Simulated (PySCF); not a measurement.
# C2H11GeNSi: runs on many settings, part 2 of 2

PySCF 2.14.0. Atoms count from 0. Earlier steps stand in the parts before.

### 5 Shielding tensors: HCTH407/pcSseg-0

What the job is given:

```
{"job": {"kind": "nmr", "xc": "HCTH407", "basis": "pcSseg-0", "pop": true, "scf": {"guess": "vsap"}}, "charge": 0, "multiplicity": 1}
C     -2.511116    -0.059476     0.239839
C     -1.017320     0.166992     0.423245
Si     0.048936    -1.078119    -0.530390
N      1.696769    -0.630278    -0.233416
Ge     2.359589     1.033692     0.053362
H     -2.785937     0.028796    -0.808871
H     -3.092800     0.667267     0.805584
H     -2.789949    -1.055287     0.577815
H     -0.764190     1.180011     0.097518
H     -0.773695     0.114594     1.486261
H     -0.104086    -2.448730    -0.025918
H     -0.290789    -1.033025    -1.964436
H      2.371504    -1.307179    -0.550035
H      1.822505     1.548483     1.350633
H      1.973995     1.982230    -1.046306
H      3.848983     0.898972     0.113706
```

With the program's defaults for keys left out, this is: GIAO HCTH407/pcSseg-0 NMR shielding, non-relativistic, gas phase.

Output:

```text
final grid: 117464 points
cycle   1  E = -2495.9821004890  dE =  4.794e+00  |g| = 3.772e+00  |ddm| = 2.150e+01
cycle   2  E = -2483.8282121579  dE =  1.215e+01  |g| = 6.903e+00  |ddm| = 2.293e+01
cycle   3  E = -2501.1931412817  dE = -1.736e+01  |g| = 1.966e+00  |ddm| = 8.641e+00
cycle   4  E = -2502.0668597209  dE = -8.737e-01  |g| = 7.841e-01  |ddm| = 2.584e+00
cycle   5  E = -2502.1675035508  dE = -1.006e-01  |g| = 5.467e-01  |ddm| = 1.145e+00
cycle   6  E = -2502.2253424543  dE = -5.784e-02  |g| = 2.859e-01  |ddm| = 1.027e+00
cycle   7  E = -2502.2457113042  dE = -2.037e-02  |g| = 6.644e-02  |ddm| = 4.645e-01
cycle   8  E = -2502.2466731858  dE = -9.619e-04  |g| = 9.032e-03  |ddm| = 7.417e-02
cycle   9  E = -2502.2466930776  dE = -1.989e-05  |g| = 4.205e-03  |ddm| = 1.558e-02
cycle  10  E = -2502.2466975659  dE = -4.488e-06  |g| = 4.696e-04  |ddm| = 5.130e-03
cycle  11  E = -2502.2466976519  dE = -8.592e-08  |g| = 8.253e-05  |ddm| = 1.145e-03
cycle  12  E = -2502.2466976541  dE = -2.285e-09  |g| = 1.468e-05  |ddm| = 1.759e-04
cycle  13  E = -2502.2466976542  dE = -7.958e-11  |g| = 2.058e-06  |ddm| = 3.388e-05
converged SCF energy = -2502.2466976542

GIAO shielding tensors (ppm)
atom      isotropic    diamagn.    paramagn.     s11        s22        s33       span
  0 C      178.282     245.059     -66.777    170.642    172.675    191.528     20.886
  1 C      182.721     256.595     -73.875    173.567    178.836    195.760     22.194
  2 Si     377.019     879.326    -502.307    334.956    341.353    454.748    119.791
  3 N      290.941     324.242     -33.301    253.514    267.350    351.959     98.445
  4 Ge    1620.897    2748.542   -1127.645   1488.405   1581.081   1793.206    304.802
  5 H       32.314      29.203       3.111     27.506     30.863     38.573     11.067
  6 H       31.686      28.919       2.767     26.588     29.142     39.328     12.740
  7 H       32.381      29.346       3.035     27.563     30.681     38.900     11.336
  8 H       32.287      33.689      -1.402     25.946     33.433     37.482     11.536
  9 H       32.183      33.603      -1.420     26.474     32.856     37.219     10.745
 10 H       28.096      30.130      -2.034     23.721     26.480     34.087     10.366
 11 H       28.004      29.755      -1.751     23.505     26.853     33.655     10.151
 12 H       35.792      33.705       2.087     24.129     32.027     51.220     27.091
 13 H       28.419      30.066      -1.647     21.138     25.257     38.862     17.724
 14 H       28.391      29.570      -1.178     21.477     24.378     39.319     17.841
 15 H       28.636      29.542      -0.906     21.674     24.013     40.221     18.547
```

Wall time 14 s (1 thread of Intel Xeon Platinum 8488C, shared host).

In short: δ C0 11.7, C1 7.3, Si2 -47.3, N3 -27.1, H10 5.24, H13 4.80 ppm (means over like atoms).

### 6 Nuclear shieldings: PBE0/pcSseg-1

Settings changed since step 5:

```diff
@@ -1,2 +1,2 @@
-{"job": {"kind": "nmr", "xc": "HCTH407", "basis": "pcSseg-0", "pop": true, "scf": {"guess": "vsap"}}, "charge": 0, "multiplicity": 1}
+{"job": {"kind": "nmr", "xc": "PBE0", "basis": "pcSseg-1", "pop": true}, "charge": 0, "multiplicity": 1}
 C     -2.511116    -0.059476     0.239839
```

Method: GIAO PBE0/pcSseg-1 NMR shielding, non-relativistic, gas phase.

Output:

```text
coarse grid: 56504 points
cycle   1  E = -2503.2057604972  dE = -4.616e-01  |g| = 9.759e-01  |ddm| = 3.541e+00
cycle   2  E = -2503.1299618558  dE =  7.580e-02  |g| = 1.099e+00  |ddm| = 1.230e+00
cycle   3  E = -2503.2966526603  dE = -1.667e-01  |g| = 1.659e-01  |ddm| = 8.630e-01
cycle   4  E = -2503.3020009718  dE = -5.348e-03  |g| = 6.133e-02  |ddm| = 1.783e-01
cycle   5  E = -2503.3026423857  dE = -6.414e-04  |g| = 6.334e-03  |ddm| = 5.038e-02
cycle   6  E = -2503.3026511177  dE = -8.732e-06  |g| = 2.080e-03  |ddm| = 7.229e-03
final grid: 117464 points
cycle   7  E = -2503.3026602546  dE =  3.493e-07  |g| = 2.459e-03  |ddm| = 3.868e-03
cycle   8  E = -2503.3026595122  dE =  7.423e-07  |g| = 3.001e-03  |ddm| = 4.332e-03
cycle   9  E = -2503.3026616428  dE = -2.131e-06  |g| = 1.037e-04  |ddm| = 2.417e-03
cycle  10  E = -2503.3026616449  dE = -2.130e-09  |g| = 8.211e-06  |ddm| = 9.897e-05
cycle  11  E = -2503.3026616449  dE = -1.091e-11  |g| = 5.043e-06  |ddm| = 1.201e-05
converged SCF energy = -2503.3026616449

GIAO shielding tensors (ppm)
atom      isotropic    diamagn.    paramagn.     s11        s22        s33       span
  0 C      178.031     244.773     -66.742    171.351    173.626    189.116     17.765
  1 C      178.758     255.958     -77.200    170.275    176.234    189.765     19.490
  2 Si     372.624     881.568    -508.944    338.685    349.185    430.004     91.319
  3 N      280.506     325.508     -45.002    248.079    261.280    332.158     84.079
  4 Ge    1482.296    2756.151   -1273.855   1346.111   1447.490   1653.286    307.175
  5 H       30.752      29.293       1.458     25.940     29.051     37.265     11.325
  6 H       30.243      28.116       2.127     25.070     27.795     37.865     12.795
  7 H       30.787      28.865       1.922     25.878     28.943     37.539     11.661
  8 H       30.665      34.758      -4.092     24.730     31.208     36.058     11.328
  9 H       30.633      33.815      -3.183     25.134     30.916     35.849     10.715
 10 H       26.812      30.546      -3.734     22.949     25.435     32.051      9.102
 11 H       26.779      30.674      -3.895     22.890     25.598     31.848      8.958
 12 H       32.816      31.591       1.225     21.558     29.855     47.034     25.475
 13 H       27.337      30.040      -2.703     20.220     23.818     37.974     17.754
 14 H       27.168      29.477      -2.309     20.355     22.713     38.436     18.082
 15 H       27.401      28.444      -1.044     20.566     22.531     39.105     18.539
```

Wall time 24 s (1 thread of Intel Xeon Platinum 8488C, shared host).

Key values: δ C0 8.9, C1 8.2, Si2 -23.5, N3 -12.8, H10 4.92, H13 4.42 ppm (means over like atoms).

### 7 Results

The summary covers parts 1 to 2.

| quantity | value |
| --- | --- |
| 13C shifts against TMS (PBE0/pcSseg-1) | 8.9, 8.2 ppm |
| 1H shifts against TMS (PBE0/pcSseg-1, means over atoms taken as alike) | 4.92, 4.42, 1.12, 1.07, -1.10 ppm |
| 29Si shifts against TMS (PBE0/pcSseg-1) | -23.5 ppm |
| 15N shifts against NH3 (PBE0/pcSseg-1) | -12.8 ppm |
| 73Ge shifts against GeMe4 (PBE0/pcSseg-1) | -151 ppm |
| lowest singlet (PBE0/def2-SVPD) | 5.86 eV (212 nm), f = 0.005 |
| brightest single state of those computed | state 5, 7.30 eV, f = 0.022 |
| lowest triplet | 5.52 eV |
| largest coupling of the table (PBE0/def2-TZVP) | 1J(Si,H) Si2–H10, -160.7 Hz (mean over like pairs) |

What this shows: Single values in the summary come from the first sound run of each kind (PBE0/pcSseg-1; PBE0/def2-SVPD; PBE0/def2-TZVP), which need not be the best level. At PBE0/pcSseg-1: The largest span, 307 ppm, is at Ge4, where the paramagnetic term is -1274 ppm. The lowest singlet, at 5.86 eV, is HOMO→LUMO 0.98 and is weak; of the 6 states computed, the strongest absorption comes from states 5 to 6 together at 7.30 eV (the last computed, so partners may be missing). The lowest triplet lies 0.34 eV below the lowest singlet (triplets in Tamm-Dancoff, singlets in full TDDFT). At PBE0/def2-SVPD, states above −ε(HOMO) (7.06 eV) lie where TDDFT describes them poorly and they hang on the basis; the brightest is among them. In the run at PBE0/def2-TZVP, the largest coupling of the table is Si2–H10 (mean over like pairs), -160.7 Hz, of which the Fermi-contact term gives -161.1 Hz. Couplings across rotatable bonds belong to this one conformer; where others are populated, the observed values are averages, and the simulated multiplets take (2 J gauche + J anti)/3 across rotating chain bonds. Spin-orbit coupling is left out, which matters for shieldings and couplings at and beside the heavy atoms. Couplings from bases without tight functions are rough.
